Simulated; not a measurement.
# TlH5: one candidate of a structure search

The task: take a trial cell of TlH5 to zero force and stress.

Computed with an electronic-structure code (DFT PBE, scalar-relativistic, plane waves, PAW, unless a step's input says otherwise).

**1. The structure to begin with**

The structure is tetragonal, space group P4/mmm (No. 123). The conventional cell has a = 4.171 Å, b = 4.171 Å, c = 3.585 Å, α = 90.00°, β = 90.00°, γ = 90.00°. Around Tl (site symmetry 4/mmm) lie 6 H at 1.65 to 1.79 Å. H (site symmetry m2m) is surrounded by 1 H at 0.87 Å. Around H (site symmetry 4/mmm) lie 2 Tl at 1.79 Å.

As a file:

```cif
data_structure
_symmetry_space_group_name_H-M 'P4/mmm'
_symmetry_Int_Tables_number 123
_cell_length_a 4.1707
_cell_length_b 4.1707
_cell_length_c 3.5852
_cell_angle_alpha 90.000
_cell_angle_beta 90.000
_cell_angle_gamma 90.000
_cell_volume 62.36
loop_
_atom_site_label
_atom_site_type_symbol
_atom_site_symmetry_multiplicity
_atom_site_Wyckoff_symbol
_atom_site_fract_x
_atom_site_fract_y
_atom_site_fract_z
_atom_site_occupancy
Tl1 Tl 1 c 0.50000 0.50000 0.00000 1
H1 H 4 n 0.10423 0.50000 0.00000 1
H2 H 1 d 0.50000 0.50000 0.50000 1
```

A structure generator made this guess: random cell by space group and Wyckoff sites (P4/mmm, No. 123). The dimensions are guesses.

**2. Probe: one point on a coarse mesh**

The input, input.yaml:

```yaml
crystal:
  lattice:
    - [4.17065829, 0.0, 0.0]
    - [0.0, 4.17065829, 0.0]
    - [0.0, 0.0, 3.58520588]
  atoms:
    - { symbol: Tl, position: [0.5, 0.5, 0.0] }
    - { symbol: H, position: [0.10423087, 0.5, 0.0] }
    - { symbol: H, position: [0.89576913, 0.5, 0.0] }
    - { symbol: H, position: [0.5, 0.10423087, 0.0] }
    - { symbol: H, position: [0.5, 0.89576913, 0.0] }
    - { symbol: H, position: [0.5, 0.5, 0.5] }
basis:
  ecutwfc: 420
kpoints:
  mp_grid: { grid: [4, 4, 6] }
hamiltonian:
  xc: pbe
scf:
  occupations: { method: gaussian, width: 0.1 }
  lower_state_search: "off"
output:
  forces: true
  stress: true
  eigenvalues: true
```

Run with:

```bash
dft run input.yaml --threads 1 --pin off --max-ram 2048MiB --backend cpu --events-out ev --progress --plain --runs-dir out
```

The program printed, shortened:

```text
Warning: RAYON_NUM_THREADS=1 ignored (pool sized by the plan → 1); use --threads N
[...]
Pseudopotentials: kind: paw
Pseudopotential: Tl, paw, valence charge 13, recommended cutoff 420 eV (normal), Tl.paw
Pseudopotential: H, paw, valence charge 1, recommended cutoff 420 eV (normal), H.paw
Functional definition: PBE
[...]
Crystal: 6 atoms, lattice volume = 62.362 Å³
Basis set: ecut = 420 eV, 1203 PW (Γ), exchange–correlation on 60×60×48 points (8 copies of the dense FFT grid, shifted against one another)
Bands: 15, of which v1, the nominal top of the filled ones, is band 9 counted from 1 (8 counted from 0)
Symmetry: 16 space group operations
Space group: P4/mmm (ITA 123), of the structure as read, at distance tolerance 4.0e-5 Å
[...]
Fermi energy:    4.734866 eV
[...]
--- Forces (eV/Å), atoms counted from 1 ---
  atom   1  Tl     0.00000000    -0.00000000     0.00000000
  atom   2  H     -1.45907287     0.00000000     0.00000000
  atom   3  H      1.45907287     0.00000000     0.00000000
  atom   4  H      0.00000000    -1.45907287     0.00000000
  atom   5  H      0.00000000     1.45907287     0.00000000
  atom   6  H      0.00000000    -0.00000000     0.00000000
[...]
--- Stress (GPa, compression-positive) ---
       41.971239       0.000000       0.000000
        0.000000      41.971239       0.000000
        0.000000       0.000000      16.292246
  P = ⅓ Tr σ = 33.4116 GPa (334.116 kbar)
--- Band table (eV; the first three rows and the last of 24) ---
  k-point 0: bands = ["-9.7672", "-9.3878", "-7.9572", "-7.6747", "-7.5290", "-7.5290", "0.5058", "3.3080", "3.8278", "3.8278", "8.4925", "9.4771", "13.0961", "13.6564", "13.6564"]
[...]
```

Wall time 1.4 s (1 thread of Arm Neoverse V2, shared host); peak memory 0.29 GiB.

The probe gives pressure 33.4 GPa, largest force 1.46 eV/Å, gap on this mesh none (metal). A cheap, loose relaxation comes first.

**3. Coarse relaxation**

Edit input.yaml of step 2 so:

```diff
@@ -25 +25,6 @@
   eigenvalues: true
+relax:
+  adjacent_minimum: "off"
+  f_tol: 0.04
+  max_steps: 70
+  cell: { stress_tol: 0.4 }
```

Run with:

```bash
dft run input.yaml --threads 1 --pin off --max-ram 2048MiB --backend cpu --events-out ev --progress --plain --runs-dir out
```

The program printed:

```text
Warning: RAYON_NUM_THREADS=1 ignored (pool sized by the plan → 1); use --threads N
Engine: dft, aarch64-unknown-linux-gnu
[... 4 set-up lines as earlier in the session ...]
  parameter kappa = 0.804
  parameter beta = 0.06672455060314922
  exchange = pbe_x(kappa = kappa, mu = beta*pi^2/3)
  correlation = pbe_c(beta = beta)
Crystal: 6 atoms, lattice volume = 62.362 Å³
Basis set: ecut = 420 eV, 1203 PW (Γ), exchange–correlation on 60×60×48 points (8 copies of the dense FFT grid, shifted against one another)
Bands: 15, of which v1, the nominal top of the filled ones, is band 9 counted from 1 (8 counted from 0)
[... 2 set-up lines as earlier in the session ...]
k-points: 24 of 96
Non-local potential: Tl, projectors of the file, l = 0: 2, l = 1: 2, l = 2: 2, l = 3: 1
Non-local potential: H, projectors of the file, l = 0: 2, l = 1: 1
PAW form: soft (Blöchl's): semilocal exchange-correlation on the pseudo side does not see the compensation charge
PAW one-centre angular grid: Tl, 590 points (default); XC on 64 Gauss nodes
PAW one-centre angular grid: H, 110 points (default); XC on 64 Gauss nodes
Initial density: superposition of atomic densities (neutral atoms: chi_scale 0, normalization atom), corrected by the library's trained network
Initial wavefunctions: pseudopotential atomic-orbital guess
Functional: x = pbe(κ = 0.804, μ = 0.2195149727645171), c = pbe(β = 0.06672455060314922)
SCF iter   1: F=—  HF=-11517.594960 eV  |F-HF|=—  |Δ(HF+E_count)|=         —  Δρ=1.09e-2  dr2=1.15e-1  ethr=1.77e-3  ⟨swp⟩=6.5  Hψ=2200  notcnv=0  defer=1
preconditioner: auto → LDOS  [insulator: Δε(μ)=0.132 eV  Ē_g=16.163 eV  σ=0.100 eV  W_gap=0.55  n_scr=10 (ndim 8)  ℏωp=19.9 eV  f_vac=0.155  D(μ)=1.83/eV (n_scr^D=10)  ε∞_Penn≈2.5  β→1.0]
SCF iter   2: F=—  HF=-11517.580726 eV  |F-HF|=—  |Δ(HF+E_count)|=   1.42e-2  Δρ=4.27e-3  dr2=7.77e-3  ethr=6.40e-4  ⟨swp⟩=2.9  Hψ=764  notcnv=0  defer=36
SCF iter   3: F=—  HF=-11517.582695 eV  |F-HF|=—  |Δ(HF+E_count)|=   1.97e-3  Δρ=1.48e-3  dr2=1.08e-3  ethr=4.31e-5  ⟨swp⟩=2.8  Hψ=632  notcnv=0  defer=36
SCF iter   4: F=—  HF=-11517.582502 eV  |F-HF|=—  |Δ(HF+E_count)|=   1.93e-4  Δρ=4.91e-4  dr2=1.16e-4  ethr=6.00e-6  ⟨swp⟩=2.0  Hψ=530  notcnv=0  defer=36
SCF iter   5: F=—  HF=-11517.582494 eV  |F-HF|=—  |Δ(HF+E_count)|=   7.63e-6  Δρ=1.24e-4  dr2=4.99e-6  ethr=6.46e-7  ⟨swp⟩=2.0  Hψ=515  notcnv=0  defer=36
SCF iter   6: F=—  HF=-11517.582485 eV  |F-HF|=—  |Δ(HF+E_count)|=   8.82e-6  Δρ=3.89e-5  dr2=8.05e-7  ethr=2.77e-8  ⟨swp⟩=2.5  Hψ=493  notcnv=0  defer=36
SCF iter   7: F=—  HF=-11517.582485 eV  |F-HF|=—  |Δ(HF+E_count)|=   2.18e-8  Δρ=1.37e-5  dr2=1.23e-7  ethr=4.47e-9  ⟨swp⟩=2.6  Hψ=536  notcnv=0  defer=36
SCF iter   8: F=-11517.582485 eV  HF=-11517.582485 eV  |F-HF|=4.08e-9  |Δ(HF+E_count)|=   2.56e-8  Δρ=3.32e-6  dr2=8.02e-9  ethr=5.56e-10  ⟨swp⟩=10.2  Hψ=1733  notcnv=0
SCF 1 converged in 8 iterations: F = -11517.582485 eV  dr2 = 8.02e-9
relax step   1: F+E_penalty+E_count = -11517.58248507 eV  Δ(F+E_penalty+E_count) = +0.000e0 eV  max|allowed force component| = 1.459e0 eV/Å  Δτ_max = 0.0000 Å  P = +33.412 GPa  Ω = 62.362 Å³  (8 SCF iters, dr2 threshold 1.00e-7 eV, accepted)
Crystal: 6 atoms, lattice volume = 70.094 Å³
Basis set: ecut = 420 eV, 1389 PW (Γ), exchange–correlation on 60×60×48 points (8 copies of the dense FFT grid, shifted against one another)
Initial density: handed on by an earlier stage of this run
Initial wavefunctions: those handed on with the density
iter 1 solved again at ethr=7.02e-4 eV; its pass at ethr=3.10e-3 eV (dr2=1.26e-1 eV) is discarded
SCF iter   1: F=—  HF=-11519.087266 eV  |F-HF|=—  |Δ(HF+E_count)|=         —  Δρ=1.34e-2  dr2=1.27e-1  ethr=7.02e-4  ⟨swp⟩=1.0  Hψ=2589  notcnv=0
preconditioner: auto → LDOS  [metal: Δε(μ)=0.065 eV  Ē_g=15.469 eV  σ=0.100 eV  W_gap=0.35  n_scr=10 (ndim 8)  ℏωp=18.8 eV  f_vac=0.287  D(μ)=1.54/eV (n_scr^D=6)  β→1.0]
SCF iter   2: F=—  HF=-11519.052886 eV  |F-HF|=—  |Δ(HF+E_count)|=   3.44e-2  Δρ=6.29e-3  dr2=1.45e-2  ethr=7.02e-4  ⟨swp⟩=2.8  Hψ=709  notcnv=0
SCF iter   3: F=—  HF=-11519.056286 eV  |F-HF|=—  |Δ(HF+E_count)|=   3.40e-3  Δρ=3.12e-3  dr2=6.38e-3  ethr=8.03e-5  ⟨swp⟩=2.0  Hψ=785  notcnv=0  defer=12
SCF iter   4: F=—  HF=-11519.054406 eV  |F-HF|=—  |Δ(HF+E_count)|=   1.88e-3  Δρ=5.91e-4  dr2=1.30e-4  ethr=3.54e-5  ⟨swp⟩=2.1  Hψ=545  notcnv=0  defer=12
SCF iter   5: F=—  HF=-11519.054473 eV  |F-HF|=—  |Δ(HF+E_count)|=   6.68e-5  Δρ=1.12e-4  dr2=8.35e-6  ethr=7.24e-7  ⟨swp⟩=3.0  Hψ=571  notcnv=0  defer=12
SCF iter   6: F=—  HF=-11519.054474 eV  |F-HF|=—  |Δ(HF+E_count)|=   1.22e-6  Δρ=3.85e-5  dr2=8.87e-7  ethr=4.64e-8  ⟨swp⟩=2.8  Hψ=566  notcnv=0  defer=12
SCF iter   7: F=-11519.054474 eV  HF=-11519.054474 eV  |F-HF|=6.18e-8  |Δ(HF+E_count)|=   8.38e-8  Δρ=1.05e-5  dr2=9.31e-8  ethr=3.33e-9  ⟨swp⟩=7.4  Hψ=1808  notcnv=0
SCF 2 converged in 7 iterations: F = -11519.054474 eV  dr2 = 9.31e-8
relax step   2: F+E_penalty+E_count = -11519.05447396 eV  Δ(F+E_penalty+E_count) = -1.472e0 eV  max|allowed force component| = 8.467e-1 eV/Å  Δτ_max = 0.0204 Å  P = +19.747 GPa  Ω = 70.094 Å³  energy of the carried Pulay correction = -1.008e-2 eV  (7 SCF iters, dr2 threshold 6.00e-7 eV, accepted)
Crystal: 6 atoms, lattice volume = 78.928 Å³
Basis set: ecut = 420 eV, 1565 PW (Γ), exchange–correlation on 60×60×48 points (8 copies of the dense FFT grid, shifted against one another)
iter 1 solved again at ethr=5.82e-4 eV; its pass at ethr=3.10e-3 eV (dr2=1.05e-1 eV) is discarded
SCF iter   1: F=—  HF=-11520.020230 eV  |F-HF|=—  |Δ(HF+E_count)|=         —  Δρ=1.13e-2  dr2=1.07e-1  ethr=5.82e-4  ⟨swp⟩=1.0  Hψ=2535  notcnv=0
preconditioner: auto → LDOS  [metal: Δε(μ)=0.042 eV  Ē_g=14.900 eV  σ=0.100 eV  W_gap=0.24  n_scr=10 (ndim 8)  ℏωp=17.7 eV  f_vac=0.308  D(μ)=1.99/eV (n_scr^D=10)  β→1.0]
SCF iter   2: F=—  HF=-11519.995500 eV  |F-HF|=—  |Δ(HF+E_count)|=   2.47e-2  Δρ=5.66e-3  dr2=1.82e-2  ethr=5.82e-4  ⟨swp⟩=2.9  Hψ=712  notcnv=0
SCF iter   3: F=—  HF=-11519.997806 eV  |F-HF|=—  |Δ(HF+E_count)|=   2.31e-3  Δρ=3.23e-3  dr2=8.16e-3  ethr=1.01e-4  ⟨swp⟩=2.0  Hψ=743  notcnv=0  defer=5
SCF iter   4: F=—  HF=-11519.995020 eV  |F-HF|=—  |Δ(HF+E_count)|=   2.79e-3  Δρ=6.15e-4  dr2=1.84e-4  ethr=4.53e-5  ⟨swp⟩=2.0  Hψ=573  notcnv=0  defer=5
SCF iter   5: F=—  HF=-11519.995163 eV  |F-HF|=—  |Δ(HF+E_count)|=   1.42e-4  Δρ=7.79e-5  dr2=7.07e-6  ethr=1.02e-6  ⟨swp⟩=2.0  Hψ=487  notcnv=0  defer=5
SCF iter   6: F=-11519.995164 eV  HF=-11519.995164 eV  |F-HF|=1.12e-9  |Δ(HF+E_count)|=   9.85e-7  Δρ=1.43e-5  dr2=1.96e-7  ethr=3.33e-9  ⟨swp⟩=6.2  Hψ=2043  notcnv=0
SCF 3 converged in 6 iterations: F = -11519.995164 eV  dr2 = 1.96e-7
relax step   3: F+E_penalty+E_count = -11519.99516356 eV  Δ(F+E_penalty+E_count) = -9.407e-1 eV  max|allowed force component| = 5.659e-1 eV/Å  Δτ_max = 0.0249 Å  P = +11.269 GPa  Ω = 78.928 Å³  energy of the carried Pulay correction = -2.027e-2 eV  (6 SCF iters, dr2 threshold 6.00e-7 eV, accepted)
[... from here on, the SCF cycles and remarks between the steps are left out ...]
relax step   4: F+E_penalty+E_count = -11520.63566871 eV  Δ(F+E_penalty+E_count) = -6.405e-1 eV  max|allowed force component| = 1.055e-1 eV/Å  Δτ_max = 0.0425 Å  P = +7.164 GPa  Ω = 88.811 Å³  energy of the carried Pulay correction = -3.027e-2 eV  (6 SCF iters, dr2 threshold 6.00e-7 eV, accepted)
relax step   5: F+E_penalty+E_count = -11520.89232142 eV  Δ(F+E_penalty+E_count) = -2.567e-1 eV  max|allowed force component| = 1.042e0 eV/Å  Δτ_max = 0.0104 Å  P = +1.944 GPa  Ω = 98.732 Å³  energy of the carried Pulay correction = -3.911e-2 eV  (6 SCF iters, dr2 threshold 6.00e-7 eV, accepted)
relax step   6: F+E_penalty+E_count = -11521.05959286 eV  Δ(F+E_penalty+E_count) = -1.673e-1 eV  max|allowed force component| = 7.676e-1 eV/Å  Δτ_max = 0.0544 Å  P = +0.813 GPa  Ω = 110.555 Å³  energy of the carried Pulay correction = -4.838e-2 eV  (6 SCF iters, dr2 threshold 6.00e-7 eV, accepted)
relax step   7: F+E_penalty+E_count = -11521.07837875 eV  Δ(F+E_penalty+E_count) = -1.879e-2 eV  max|allowed force component| = 1.583e-1 eV/Å  Δτ_max = 0.0128 Å  P = -0.389 GPa  Ω = 111.617 Å³  energy of the carried Pulay correction = -4.915e-2 eV  (5 SCF iters, dr2 threshold 6.00e-7 eV, accepted)
relax step   8: F+E_penalty+E_count = -11521.08083649 eV  Δ(F+E_penalty+E_count) = -2.458e-3 eV  max|allowed force component| = 1.500e-2 eV/Å  Δτ_max = 0.0015 Å  P = +0.069 GPa  Ω = 110.517 Å³  energy of the carried Pulay correction = -4.835e-2 eV  (5 SCF iters, dr2 threshold 6.00e-7 eV, accepted)
relax step   9: F+E_penalty+E_count = -11521.39125980 eV  Δ(F+E_penalty+E_count) = -3.104e-1 eV  max|allowed force component| = 5.338e-2 eV/Å  Δτ_max = 0.0000 Å  P = +2.792 GPa  Ω = 110.517 Å³  stress off target by 3.39e0 GPa  SCF on the basis re-selected at this cell (its energy is not comparable with the rows above)  (6 SCF iters)
relax step  10: F+E_penalty+E_count = -11521.54489057 eV  Δ(F+E_penalty+E_count) = -1.536e-1 eV  max|allowed force component| = 3.926e-2 eV/Å  Δτ_max = 0.0142 Å  P = +1.743 GPa  Ω = 121.225 Å³  energy of the carried Pulay correction = -8.678e-3 eV  (6 SCF iters, dr2 threshold 6.00e-7 eV, accepted)
relax step  11: F+E_penalty+E_count = -11521.63190215 eV  Δ(F+E_penalty+E_count) = -8.701e-2 eV  max|allowed force component| = 1.358e-1 eV/Å  Δτ_max = 0.0137 Å  P = +0.955 GPa  Ω = 133.185 Å³  energy of the carried Pulay correction = -2.191e-2 eV  (6 SCF iters, dr2 threshold 6.00e-7 eV, accepted)
relax step  12: F+E_penalty+E_count = -11521.67039068 eV  Δ(F+E_penalty+E_count) = -3.849e-2 eV  max|allowed force component| = 9.021e-2 eV/Å  Δτ_max = 0.0086 Å  P = +0.308 GPa  Ω = 144.067 Å³  energy of the carried Pulay correction = -3.571e-2 eV  (6 SCF iters, dr2 threshold 6.00e-7 eV, accepted)
relax step  13: F+E_penalty+E_count = -11521.67207309 eV  Δ(F+E_penalty+E_count) = -1.682e-3 eV  max|allowed force component| = 1.952e-1 eV/Å  Δτ_max = 0.0126 Å  P = +0.099 GPa  Ω = 153.781 Å³  energy of the carried Pulay correction = -4.672e-2 eV  (6 SCF iters, dr2 threshold 5.09e-7 eV, accepted)
relax step  14: F+E_penalty+E_count = -11521.67352196 eV  Δ(F+E_penalty+E_count) = -1.449e-3 eV  max|allowed force component| = 1.010e-2 eV/Å  Δτ_max = 0.0024 Å  P = -0.013 GPa  Ω = 153.636 Å³  energy of the carried Pulay correction = -4.656e-2 eV  (4 SCF iters, dr2 threshold 6.00e-7 eV, accepted)
Basis set: ecut = 420 eV, 3019 PW (Γ), exchange–correlation on 90×90×60 points (8 copies of the dense FFT grid, shifted against one another)
iter 1 solved again at ethr=1.90e-6 eV; its pass at ethr=3.10e-3 eV (dr2=3.42e-4 eV) is discarded
SCF iter   1: F=—  HF=-11521.726168 eV  |F-HF|=—  |Δ(HF+E_count)|=         —  Δρ=1.38e-3  dr2=3.07e-4  ethr=1.90e-6  ⟨swp⟩=2.4  Hψ=2879  notcnv=0
preconditioner: auto → LDOS  [metal: Δε(μ)=0.059 eV  Ē_g=12.734 eV  σ=0.100 eV  W_gap=0.31  n_scr=18 (ndim 8)  ℏωp=12.7 eV  f_vac=0.406  D(μ)=1.80/eV (n_scr^D=4)  β→1.0]
SCF iter   2: F=—  HF=-11521.736571 eV  |F-HF|=—  |Δ(HF+E_count)|=   1.04e-2  Δρ=1.75e-4  dr2=4.02e-5  ethr=1.71e-6  ⟨swp⟩=2.0  Hψ=714  notcnv=0
SCF iter   3: F=—  HF=-11521.736558 eV  |F-HF|=—  |Δ(HF+E_count)|=   1.24e-5  Δρ=9.07e-5  dr2=1.21e-5  ethr=2.23e-7  ⟨swp⟩=2.0  Hψ=578  notcnv=0
SCF iter   4: F=—  HF=-11521.736547 eV  |F-HF|=—  |Δ(HF+E_count)|=   1.13e-5  Δρ=3.00e-5  dr2=1.25e-6  ethr=6.72e-8  ⟨swp⟩=2.0  Hψ=493  notcnv=0
SCF iter   5: F=—  HF=-11521.736549 eV  |F-HF|=—  |Δ(HF+E_count)|=   1.62e-6  Δρ=7.04e-6  dr2=8.09e-8  ethr=6.95e-9  ⟨swp⟩=2.0  Hψ=508  notcnv=0
SCF iter   6: F=-11521.736549 eV  HF=-11521.736549 eV  |F-HF|=3.22e-10  |Δ(HF+E_count)|=   2.21e-8  Δρ=9.55e-7  dr2=1.40e-9  ethr=2.13e-11  ⟨swp⟩=3.9  Hψ=1427  notcnv=0
SCF 15 converged in 6 iterations: F = -11521.736549 eV  dr2 = 1.40e-9
relax step  15: F+E_penalty+E_count = -11521.73654851 eV  Δ(F+E_penalty+E_count) = -6.303e-2 eV  max|allowed force component| = 3.706e-3 eV/Å  Δτ_max = 0.0000 Å  P = +0.237 GPa  Ω = 153.636 Å³  stress off target by 3.42e-1 GPa  SCF on the basis re-selected at this cell (its energy is not comparable with the rows above)  (6 SCF iters)
basis re-selected at this cell: Δ(F+E_penalty+E_count) = -6.303e-2 eV, ΔP = +0.250 GPa vs the last step (what re-selecting the basis moved, of the pressure what is left beyond the Pulay correction that the steps carried, after the strain that the cell walked since its last selection, with what the two solves' SCF thresholds leave and, on support functions, any second-order correction that the steps lacked; it is no measure of the basis error at this ecutwfc). The dense FFT grid was sized anew with the basis: this SCF ran on 45×45×30 points, the steps before it on 36×36×30, so part of this shift can come from that change (see relax.cell in the input reference). This SCF's stress stands 3.42e-1 GPa from its target on what of the cell is left free (relax.cell.stress_tol is 4.00e-1 GPa) and its largest allowed force component is 3.71e-3 eV/Å (relax.f_tol is 4.00e-2 eV/Å): within both
SCF converged after 6 iterations
Free energy (F): -11521.736549 eV
Harris-Foulkes:  -11521.736549 eV  (|F-HF|=3.22e-10)
Internal energy: -11521.727531 eV  (E = F + TS)
E sigma→0 (E₀):  -11521.732040 eV
Entropy (-TS):   -0.009018 eV (-1.503 meV/atom)
Fermi energy:    0.230080 eV
--- Per-component energies (eV) ---
  E_band       = -164.874906
  E_kinetic    = 398.648947
  E_local      = -1906.042741  (includes V_loc(G=0)·N_el)
  E_nonlocal   = 325.176492
  E_hartree    = 744.741100
  E_xc         = -273.823777
  E_vxc        = -197.319326  (∫ρ·V_xc dr)
  E_paw        = -10166.032333  (= ΣΔE_a)
  E_vpaw       = -274.813231  (= ΣTr[D̂ρ^β])
  E_aug_tail   = -0.005931  (compensation charges beyond the density's cutoff)
  E_ewald      = -644.389287
  E_smearing   = -0.009018  (= −TS)
  E_closure    = -0.000000  (closes the sum)
  Σ components = -11521.736549   (vs F -11521.736549, Δ=0.00e0)
--- Forces (eV/Å), atoms counted from 1 ---
  atom   1  Tl    -0.00000000    -0.00000000     0.00000000
  atom   2  H     -0.00370614     0.00000000     0.00000000
  atom   3  H      0.00370614     0.00000000     0.00000000
  atom   4  H      0.00000000    -0.00370614     0.00000000
  atom   5  H      0.00000000     0.00370614     0.00000000
  atom   6  H      0.00000000     0.00000000     0.00000000
  max |Σ_I F_I| component: 8.67e-19 eV/Å
--- Stress (GPa, compression-positive) ---
        0.342104       0.000000       0.000000
        0.000000       0.342104       0.000000
        0.000000       0.000000       0.025851
  P = ⅓ Tr σ = 0.2367 GPa (2.367 kbar)
--- Band table (eV; the first three rows and the last of 24) ---
  k-point 0: bands = ["-11.9893", "-11.9244", "-11.9005", "-11.6916", "-11.6916", "-8.6399", "-7.3399", "-5.7786", "0.0300", "0.0300", "1.6420", "3.1894", "3.5526", "6.0355", "6.0355"]
  k-point 1: bands = ["-11.9883", "-11.8999", "-11.8677", "-11.6988", "-11.6988", "-8.5410", "-7.3243", "-5.6724", "-0.4556", "0.1704", "0.1704", "3.5262", "5.3479", "6.1562", "6.1562"]
  k-point 2: bands = ["-11.9863", "-11.8987", "-11.7545", "-11.7133", "-11.7133", "-8.3112", "-7.2934", "-5.2879", "-2.6822", "0.4923", "0.4923", "3.4760", "5.7433", "5.9537", "6.0936"]
  k-point 23: bands = ["-11.9376", "-11.8995", "-11.7214", "-11.7214", "-11.6743", "-7.6131", "-7.6131", "-5.9483", "-3.9705", "3.1037", "3.1037", "3.5904", "3.5904", "3.8961", "5.2888"]
--- Relaxed structure (13 steps of the walk, 13 accepted, 2 SCFs on fresh bases) ---
  F+E_penalty+E_count = -11521.73654851 eV   max|allowed force component| = 3.706e-3 eV/Å   (the final SCF, on the basis selected at the relaxed cell)
  cell:  # Å, volume = 153.6360 Å³
    - [5.985110167516305, -4.652374671077971e-33, 0.0]
    - [-4.652374671077971e-33, 5.985110167516305, 0.0]
    - [0.0, 0.0, 4.288926474207185]
  atoms:
    - { symbol: Tl, position: [0.5000000000000001, 0.5000000000000001, 0.0] }
    - { symbol: H, position: [0.06415891713741166, 0.5000000000000001, 0.0] }
    - { symbol: H, position: [0.9358410828625885, 0.5000000000000001, 0.0] }
    - { symbol: H, position: [0.5000000000000001, 0.06415891713741166, 0.0] }
    - { symbol: H, position: [0.5000000000000001, 0.9358410828625885, 0.0] }
    - { symbol: H, position: [0.5000000000000001, 0.5000000000000001, 0.5000000000000001] }
```

It took 29 s on 1 thread of Arm Neoverse V2, shared host; peak memory 0.39 GiB.

The steps of the relaxation:

| step | energy from step 1 (eV/cell) | largest force component (eV/Å) | pressure (GPa) | volume (Å³) |
| --- | --- | --- | --- | --- |
| 1 | 0.0000 | 1.4591 | 33.41 | 62.36 |
| 2 | -1.4720 | 0.8467 | 19.75 | 70.09 |
| 3 | -2.4127 | 0.5659 | 11.27 | 78.93 |
| 4 | -3.0532 | 0.1055 | 7.16 | 88.81 |
| 5 | -3.3098 | 1.0425 | 1.94 | 98.73 |
| 6 | -3.4771 | 0.7676 | 0.81 | 110.55 |
| 7 | -3.4959 | 0.1583 | -0.39 | 111.62 |
| 8 | -3.4984 | 0.0150 | 0.07 | 110.52 |
| 9 | -3.8088 | 0.0534 | 2.79 | 110.52 |
| 10 | -3.9624 | 0.0393 | 1.74 | 121.23 |
| 11 | -4.0494 | 0.1358 | 0.96 | 133.18 |
| 12 | -4.0879 | 0.0902 | 0.31 | 144.07 |
| 13 | -4.0896 | 0.1952 | 0.10 | 153.78 |
| 14 | -4.0910 | 0.0101 | -0.01 | 153.64 |
| 15 | -4.1541 | 0.0037 | 0.24 | 153.64 |

Step 1 is the start. Steps 9, 15 each repeat the geometry before them on a plane-wave basis chosen anew, so the energy can jump there without any move.

|  | before | after | change |
| --- | --- | --- | --- |
| a (Å) | 4.171 | 5.985 | +43.5 % |
| b (Å) | 4.171 | 5.985 | +43.5 % |
| c (Å) | 3.585 | 4.289 | +19.6 % |
| volume (Å³/atom) | 10.39 | 25.61 | +146.4 % |
| shortest distance (Å) | 0.869 | 0.768 | -11.7 % |
| space group (0.01 Å) | P4/mmm | P4/mmm | same |

The end holds layers, chains or molecules that no bond joins, and this functional has no dispersion term, so the space between them comes out too large.

The run keeps the 16 symmetry operations of the start, so it could not have lowered the symmetry.

(Continued in part 2 of 3.)
